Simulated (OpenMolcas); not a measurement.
# [CoN3H9F3]− (SMILES [NH3]->[Co-](<-[NH3])(<-[NH3])([F])([F])[F]), step by step, part 2 of 3

OpenMolcas 26.06.

### 3 The vertical excitations at CASSCF(7,7)/ANO-R1 (sfX2C, RICD fitting, 10 states averaged) (run 2)

The input, step2.inp:

```
&GATEWAY
Coord
16
bohr
Co     0.85835140     0.79553690     0.76690755
F      0.79096377     0.71002680     4.37310971
N      0.90574573     0.88123598    -3.02509248
H      2.79437582     0.71134961    -3.32276214
H      0.41587203     2.67237510    -3.50345775
H     -0.02800574    -0.35517403    -4.15042438
F      5.13047415     0.30277192     0.16584236
N     -3.58586871     0.77140510     0.86003326
H     -4.96650261    -0.03839923    -0.18536324
H     -3.72739029     2.67341445     0.72314150
H     -3.83943216     0.32439039     2.70160916
F      0.69596723     4.39731710     0.64010693
N      1.01083340    -2.98941445     0.89448296
H      2.89434233    -3.25684849     0.63746131
H      0.03747327    -4.14006869    -0.28684153
H      0.61281928    -3.45993736     2.71122787
Basis
ANO-R0
Group
NoSym
&SEWARD
&RASSCF
FileOrb
$CurrDir/step1.RasOrb
Alter
6
1 31 40
1 32 41
1 33 42
1 44 48
1 45 50
1 46 53
Spin
2
Nactel
7 0 0
Inactive
39
Ras2
7
CIRoot
10 10 1
OrbListing
Nothing
>>> COPY $Project.RunFile RUNFIL1
>>> COPY $Project.RasOrb INPORB
&GATEWAY
Coord
16
bohr
Co     0.85835140     0.79553690     0.76690755
F      0.79096377     0.71002680     4.37310971
N      0.90574573     0.88123598    -3.02509248
H      2.79437582     0.71134961    -3.32276214
H      0.41587203     2.67237510    -3.50345775
H     -0.02800574    -0.35517403    -4.15042438
F      5.13047415     0.30277192     0.16584236
N     -3.58586871     0.77140510     0.86003326
H     -4.96650261    -0.03839923    -0.18536324
H     -3.72739029     2.67341445     0.72314150
H     -3.83943216     0.32439039     2.70160916
F      0.69596723     4.39731710     0.64010693
N      1.01083340    -2.98941445     0.89448296
H      2.89434233    -3.25684849     0.63746131
H      0.03747327    -4.14006869    -0.28684153
H      0.61281928    -3.45993736     2.71122787
Basis
ANO-R1
Group
NoSym
RICD
&SEWARD
>>> COPY $Project.RunFile RUNFIL2
&EXPBAS
&RASSCF
FileOrb
$Project.ExpOrb
Spin
2
Nactel
7 0 0
Inactive
39
Ras2
7
CIRoot
10 10 1
OrbListing
NoCore
OrbAppear
Compact
```

Command:

```bash
$ export MOLCAS_MEM=1860
$ pymolcas step2.inp > step2.log
```

The program printed:

```text
--- Start Module: gateway ---

                                              &GATEWAY

                       available to each process: 1.9 GB of memory, 1 thread

++    Symmetry information:
      ---------------------

                    Character Table for C1

                             E
                    a        1  x, y, xy, Rz, z, xz, Ry, yz, Rx, I
--

++    Basis set information:
      ----------------------

      Basis set label: CO.ANO-R...4S2P1D.

      Electronic valence basis set:
      ------------------
      Associated Effective Charge  27.000000 au
      Associated Actual Charge     27.000000 au
      Nuclear Model: Finite nucleus - Gaussian distribution
        Gaussian exponent, Xi/bohr**(-2):  2.87167E+08

      Shell  nPrim  nBasis  Cartesian Spherical Contaminant
         s      20       4        X
         p      12       2        X
         d       9       1                 X

      Basis set label: F.ANO-R...2S1P.

      Electronic valence basis set:
      ------------------
      Associated Effective Charge   9.000000 au
      Associated Actual Charge      9.000000 au
      Nuclear Model: Finite nucleus - Gaussian distribution
        Gaussian exponent, Xi/bohr**(-2):  5.35469E+08

      Shell  nPrim  nBasis  Cartesian Spherical Contaminant
         s      13       2        X
         p       8       1        X

      Basis set label: N.ANO-R...2S1P.

      Electronic valence basis set:
      ------------------
      Associated Effective Charge   7.000000 au
      Associated Actual Charge      7.000000 au
      Nuclear Model: Finite nucleus - Gaussian distribution
        Gaussian exponent, Xi/bohr**(-2):  6.28656E+08

      Shell  nPrim  nBasis  Cartesian Spherical Contaminant
         s      13       2        X
         p       8       1        X

      Basis set label: H.ANO-R...1S.

      Electronic valence basis set:
      ------------------
      Associated Effective Charge   1.000000 au
      Associated Actual Charge      1.000000 au
      Nuclear Model: Finite nucleus - Gaussian distribution
        Gaussian exponent, Xi/bohr**(-2):  2.12482E+09

      Shell  nPrim  nBasis  Cartesian Spherical Contaminant
         s       7       1        X

      Basis set label: F.ANO-R...2S1P.

      Electronic valence basis set:
      ------------------
      Associated Effective Charge   9.000000 au
      Associated Actual Charge      9.000000 au
      Nuclear Model: Finite nucleus - Gaussian distribution
        Gaussian exponent, Xi/bohr**(-2):  5.35469E+08

      Shell  nPrim  nBasis  Cartesian Spherical Contaminant
         s      13       2        X
         p       8       1        X

      Basis set label: N.ANO-R...2S1P.

      Electronic valence basis set:
      ------------------
      Associated Effective Charge   7.000000 au
      Associated Actual Charge      7.000000 au
      Nuclear Model: Finite nucleus - Gaussian distribution
        Gaussian exponent, Xi/bohr**(-2):  6.28656E+08

      Shell  nPrim  nBasis  Cartesian Spherical Contaminant
         s      13       2        X
         p       8       1        X

      Basis set label: H.ANO-R...1S.

      Electronic valence basis set:
      ------------------
      Associated Effective Charge   1.000000 au
      Associated Actual Charge      1.000000 au
      Nuclear Model: Finite nucleus - Gaussian distribution
        Gaussian exponent, Xi/bohr**(-2):  2.12482E+09

      Shell  nPrim  nBasis  Cartesian Spherical Contaminant
         s       7       1        X

      Basis set label: F.ANO-R...2S1P.

      Electronic valence basis set:
      ------------------
      Associated Effective Charge   9.000000 au
      Associated Actual Charge      9.000000 au
      Nuclear Model: Finite nucleus - Gaussian distribution
        Gaussian exponent, Xi/bohr**(-2):  5.35469E+08

      Shell  nPrim  nBasis  Cartesian Spherical Contaminant
         s      13       2        X
         p       8       1        X

      Basis set label: N.ANO-R...2S1P.

      Electronic valence basis set:
      ------------------
      Associated Effective Charge   7.000000 au
      Associated Actual Charge      7.000000 au
      Nuclear Model: Finite nucleus - Gaussian distribution
        Gaussian exponent, Xi/bohr**(-2):  6.28656E+08

      Shell  nPrim  nBasis  Cartesian Spherical Contaminant
         s      13       2        X
         p       8       1        X

      Basis set label: H.ANO-R...1S.

      Electronic valence basis set:
      ------------------
      Associated Effective Charge   1.000000 au
      Associated Actual Charge      1.000000 au
      Nuclear Model: Finite nucleus - Gaussian distribution
        Gaussian exponent, Xi/bohr**(-2):  2.12482E+09

      Shell  nPrim  nBasis  Cartesian Spherical Contaminant
         s       7       1        X
--

++    Molecular structure info:
      -------------------------

                    ************************************************
                    **** Cartesian Coordinates / bohr, angstrom ****
                    ************************************************

     Center  Label                x              y              z                     x              y              z
        1      CO1              0.858351       0.795537       0.766908              0.454220       0.420980       0.405830
        2      F2               0.790964       0.710027       4.373110              0.418560       0.375730       2.314150
        3      N3               0.905746       0.881236      -3.025092              0.479300       0.466330      -1.600810
[... 12 lines of this table left out ...]
       16      H16              0.612819      -3.459937       2.711228              0.324290      -1.830920       1.434720
[... 149 lines left out ...]
                                         RASSCF iterations: Energy and convergence statistics
[... 22 lines left out ...]
      energy=   -1857.655012
[... 9 lines left out ...]
      conf/sym  1111111     Coeff  Weight
[... 18 lines left out ...]
      printout of CI-coefficients larger than  0.05 for root  4
[... 11 lines left out ...]
      energy=   -1857.593840
[... 9 lines left out ...]
      conf/sym  1111111     Coeff  Weight
[... 16 lines left out ...]
      printout of CI-coefficients larger than  0.05 for root  8
[... 11 lines left out ...]
      energy=   -1857.573768
[... 9 lines left out ...]
      conf/sym  1111111     Coeff  Weight
[... 15 lines left out ...]
      Natural orbitals and occupation numbers for root  4
[... 11 lines left out ...]
      Natural orbitals and occupation numbers for root  8
[... 12 lines left out ...]
++    Final optimization conditions:
[... 17 lines left out ...]
::    RASSCF root number  2 Total energy:  -1857.62220069
[... 3 lines left out ...]
::    RASSCF root number  6 Total energy:  -1857.58880393
[... 3 lines left out ...]
::    RASSCF root number 10 Total energy:  -1857.57123483
[... 161 lines left out ...]
      Dipole Moment (debye):
[... 249 lines left out ...]
      Dipole Moment (debye):
[... 252 lines left out ...]
      Dipole Moment (debye):
[... 247 lines left out ...]
      Dipole Moment (debye):
[... 247 lines left out ...]
      Dipole Moment (debye):
[... 93 lines left out ...]
      Natural orbitals for root   4 are written to the RASORB.4 file
[... 3 lines left out ...]
      Natural orbitals for root   8 are written to the RASORB.8 file
[... 3 lines left out ...]
      Spin density orbitals for root   2 are written to the SPDORB.2 file
[... 3 lines left out ...]
      Spin density orbitals for root   6 are written to the SPDORB.6 file
[... 3 lines left out ...]
      Spin density orbitals for root  10 are written to the SPDORB.10 file
[... 354 lines left out ...]
 ###    WARNING: Large orbital rotation.                                     ###
[... 11 lines left out ...]
      Convergence after 47 iterations
[... 12 lines left out ...]
      conf/sym  1111111     Coeff  Weight
[... 17 lines left out ...]
      printout of CI-coefficients larger than  0.05 for root  3
[... 11 lines left out ...]
      energy=   -1859.362035
[... 9 lines left out ...]
      conf/sym  1111111     Coeff  Weight
[... 19 lines left out ...]
      printout of CI-coefficients larger than  0.05 for root  7
[... 9 lines left out ...]
      energy=   -1859.335944
[... 9 lines left out ...]
      conf/sym  1111111     Coeff  Weight
[... 15 lines left out ...]
      Natural orbitals and occupation numbers for root  1
[... 11 lines left out ...]
      Natural orbitals and occupation numbers for root  5
[... 11 lines left out ...]
      Natural orbitals and occupation numbers for root  9
[... 13 lines left out ...]
      RASSCF energy for state 10                  -1859.32309525
[... 14 lines left out ...]
::    RASSCF root number  3 Total energy:  -1859.36871382
[... 3 lines left out ...]
::    RASSCF root number  7 Total energy:  -1859.33732121
[... 84 lines left out ...]
      Von Neumann Entropy (Root   1) =  0.82738
[... 262 lines left out ...]
      Von Neumann Entropy (Root   4) =  1.08445
[... 272 lines left out ...]
      Von Neumann Entropy (Root   6) =  1.63194
[... 272 lines left out ...]
      Von Neumann Entropy (Root   8) =  1.64221
[... 272 lines left out ...]
      Von Neumann Entropy (Root  10) =  1.52622
[... 17 lines left out ...]
                N13     H14     H15     H16
      1s       2.0008  0.4435  0.5022  0.4573
      2s       1.5390  0.2281  0.2202  0.2258
      2px      1.2053  0.0358  0.0191  0.0144
[... 30 lines of this table left out ...]
      N-E     -0.7180  0.2575  0.2082  0.2499

      Total electronic charge=   85.000000

      Total            charge=   -1.000000
--

      Expectation values of various properties for root number: 10
      -----------------------------------------------------------

++    Molecular properties:
      ---------------------

      Charge (e):
                      =   -1.0000
      Dipole Moment (debye):
      Origin of the operator (angstrom)=    0.4660    0.3994    0.3837
                   X= -8.7928E+00               Y= -6.6094E+00               Z= -6.3483E+00           Total=  1.2700E+01
      Center of Charge (angstrom)
                     X=    2.29664042               Y=    1.77541921               Z=    1.70534414
      Quadrupole Moment (debye*angstrom):
      Origin of the operator (angstrom)=    0.4660    0.3994    0.3837
                  XX= -6.2195E+01              XY=  1.5009E+00              XZ=  1.6933E+00              YY= -5.6236E+01
                  YZ= -1.0733E+00              ZZ= -5.6658E+01
      In traceless form (debye*angstrom)
                  XX= -5.7480E+00              XY=  2.2513E+00              XZ=  2.5399E+00              YY=  3.1902E+00
                  YZ= -1.6099E+00              ZZ=  2.5579E+00
--

      Mulliken spin population analysis for root number: 10
      ---------------------------------------------------

++    Molecular charges:
      ------------------

      Mulliken spin population per centre and basis function type
      ---------------------------------------------------

                CO1     F2      N3      H4      H5      H6      F7      N8      H9      H10     H11     F12
      1s      -0.0000 -0.0000 -0.0000 -0.0007 -0.0006  0.0001  0.0000 -0.0000  0.0002 -0.0002 -0.0001 -0.0000
      2s      -0.0000  0.0017  0.0012 -0.0001 -0.0001 -0.0001  0.0001  0.0001  0.0000 -0.0000 -0.0000  0.0012
      2px     -0.0000  0.0000  0.0006  0.0000  0.0000  0.0000  0.0016  0.0006  0.0000  0.0000  0.0000  0.0002
[... 28 lines of this table left out ...]
      Total    0.9391  0.0179  0.0168 -0.0004 -0.0002  0.0006  0.0014  0.0012  0.0002 -0.0002 -0.0002  0.0121

                N13     H14     H15     H16
      1s      -0.0000 -0.0008  0.0001 -0.0006
      2s       0.0009 -0.0001 -0.0001 -0.0002
      2px      0.0005  0.0000  0.0000  0.0000
[... 28 lines of this table left out ...]
      Total    0.0124 -0.0006  0.0005 -0.0005

      Total electronic spin=    1.000000
--

      LoProp population analysis for root number: 10
      -----------------------------------------------

++    LoProp analysis:
      ----------------

++    Static properties:
      ------------------

      LoProp Charges per center

                   CO1      F2       N3       H4       H5       H6       F7       N8       H9       H10
      Nuclear     27.0000   9.0000   7.0000   1.0000   1.0000   1.0000   9.0000   7.0000   1.0000   1.0000
      Electronic -25.5670  -9.8162  -7.9562  -0.6585  -0.6667  -0.6997  -9.8393  -7.9688  -0.6963  -0.6641

      Total        1.4330  -0.8162  -0.9562   0.3415   0.3333   0.3003  -0.8393  -0.9688   0.3037   0.3359

                   H11      F12      N13      H14      H15      H16
      Nuclear      1.0000   9.0000   7.0000   1.0000   1.0000   1.0000
      Electronic  -0.6687  -9.8130  -7.9625  -0.6573  -0.6994  -0.6664

      Total        0.3313  -0.8130  -0.9625   0.3427   0.3006   0.3336
--

      Natural Bond Order analysis for root number: 10

++    Natural Bond Order analysis
      ---------------------------
      Based on LoProp computed density
      -------------------------------------------------------------------------------------
      Atom A       Atom B       Bond Order
      -------------------------------------------------------------------------------------
      NBO located      0.920 non-bonded electrons on atom CO1
      NBO located      0.994 non-bonded electrons on atom CO1
      NBO located      0.991 non-bonded electrons on atom CO1
      NBO located      0.991 non-bonded electrons on atom CO1
      NBO located      0.999 non-bonded electrons on atom CO1
      NBO located      0.999 non-bonded electrons on atom CO1
      NBO located      1.000 non-bonded electrons on atom CO1
      NBO located      1.000 non-bonded electrons on atom CO1
      NBO located      1.000 non-bonded electrons on atom CO1
      NBO located      1.000 non-bonded electrons on atom CO1
      NBO located      1.000 non-bonded electrons on atom CO1
      NBO located      0.930 non-bonded electrons on atom F2
      NBO located      1.000 non-bonded electrons on atom F2
      NBO located      0.994 non-bonded electrons on atom N3
      NBO located      0.932 non-bonded electrons on atom N3
      NBO located      1.000 non-bonded electrons on atom F7
      NBO located      0.984 non-bonded electrons on atom F7
      NBO located      0.996 non-bonded electrons on atom N8
      NBO located      0.933 non-bonded electrons on atom F12
      NBO located      1.000 non-bonded electrons on atom F12
      NBO located      0.994 non-bonded electrons on atom N13
      NBO located      0.932 non-bonded electrons on atom N13
      The remaining   23.941 electrons are to be considered as diffuse
--

--

      Average orbitals are written to the RASORB file
      Natural orbitals for root   1 are written to the RASORB.1 file
      Natural orbitals for root   2 are written to the RASORB.2 file
      Natural orbitals for root   3 are written to the RASORB.3 file
      Natural orbitals for root   4 are written to the RASORB.4 file
      Natural orbitals for root   5 are written to the RASORB.5 file
      Natural orbitals for root   6 are written to the RASORB.6 file
      Natural orbitals for root   7 are written to the RASORB.7 file
      Natural orbitals for root   8 are written to the RASORB.8 file
      Natural orbitals for root   9 are written to the RASORB.9 file
      Natural orbitals for root  10 are written to the RASORB.10 file
      Spin density orbitals for root   1 are written to the SPDORB.1 file
      Spin density orbitals for root   2 are written to the SPDORB.2 file
      Spin density orbitals for root   3 are written to the SPDORB.3 file
      Spin density orbitals for root   4 are written to the SPDORB.4 file
      Spin density orbitals for root   5 are written to the SPDORB.5 file
      Spin density orbitals for root   6 are written to the SPDORB.6 file
      Spin density orbitals for root   7 are written to the SPDORB.7 file
      Spin density orbitals for root   8 are written to the SPDORB.8 file
      Spin density orbitals for root   9 are written to the SPDORB.9 file
      Spin density orbitals for root  10 are written to the SPDORB.10 file

--- Stop Module: rasscf /rc=_RC_ALL_IS_WELL_ ---
           step2.rasscf.molden.7 step2.rasscf.molden.8 step2.rasscf.molden.9 step2.rasscf.molden.10 step2.LoProp.molden step2.RasOrb step2.RasOrb.1 step2.RasOrb.2 step2.RasOrb.3
           step2.RasOrb.4 step2.RasOrb.5 step2.RasOrb.6 step2.RasOrb.7 step2.RasOrb.8 step2.RasOrb.9 step2.RasOrb.10 step2.rasscf.h5 step2.SpdOrb.1 step2.SpdOrb.2 step2.SpdOrb.3
           step2.SpdOrb.4 step2.SpdOrb.5 step2.SpdOrb.6 step2.SpdOrb.7 step2.SpdOrb.8 step2.SpdOrb.9 step2.SpdOrb.10 xmldump
--- Module rasscf spent 59 seconds ---

.##################.
.# Happy landing! #.
.##################.

    Timing: Wall=82.77 User=78.70 System=3.98
```

Run time: 83 s. Hardware: 1 thread of Intel Xeon 6975P-C (Granite Rapids), shared host; peak memory 0.41 GiB.

The roots found:

```csv
excited state,energy (eV)
1,0.804
2,1.030
3,1.212
4,1.493
5,1.655
6,1.884
7,1.922
8,2.076
9,2.271
```

Runs 3 to 9 aren't shown in full; the table further down has their settings and results.

[end of part 2 of 3]
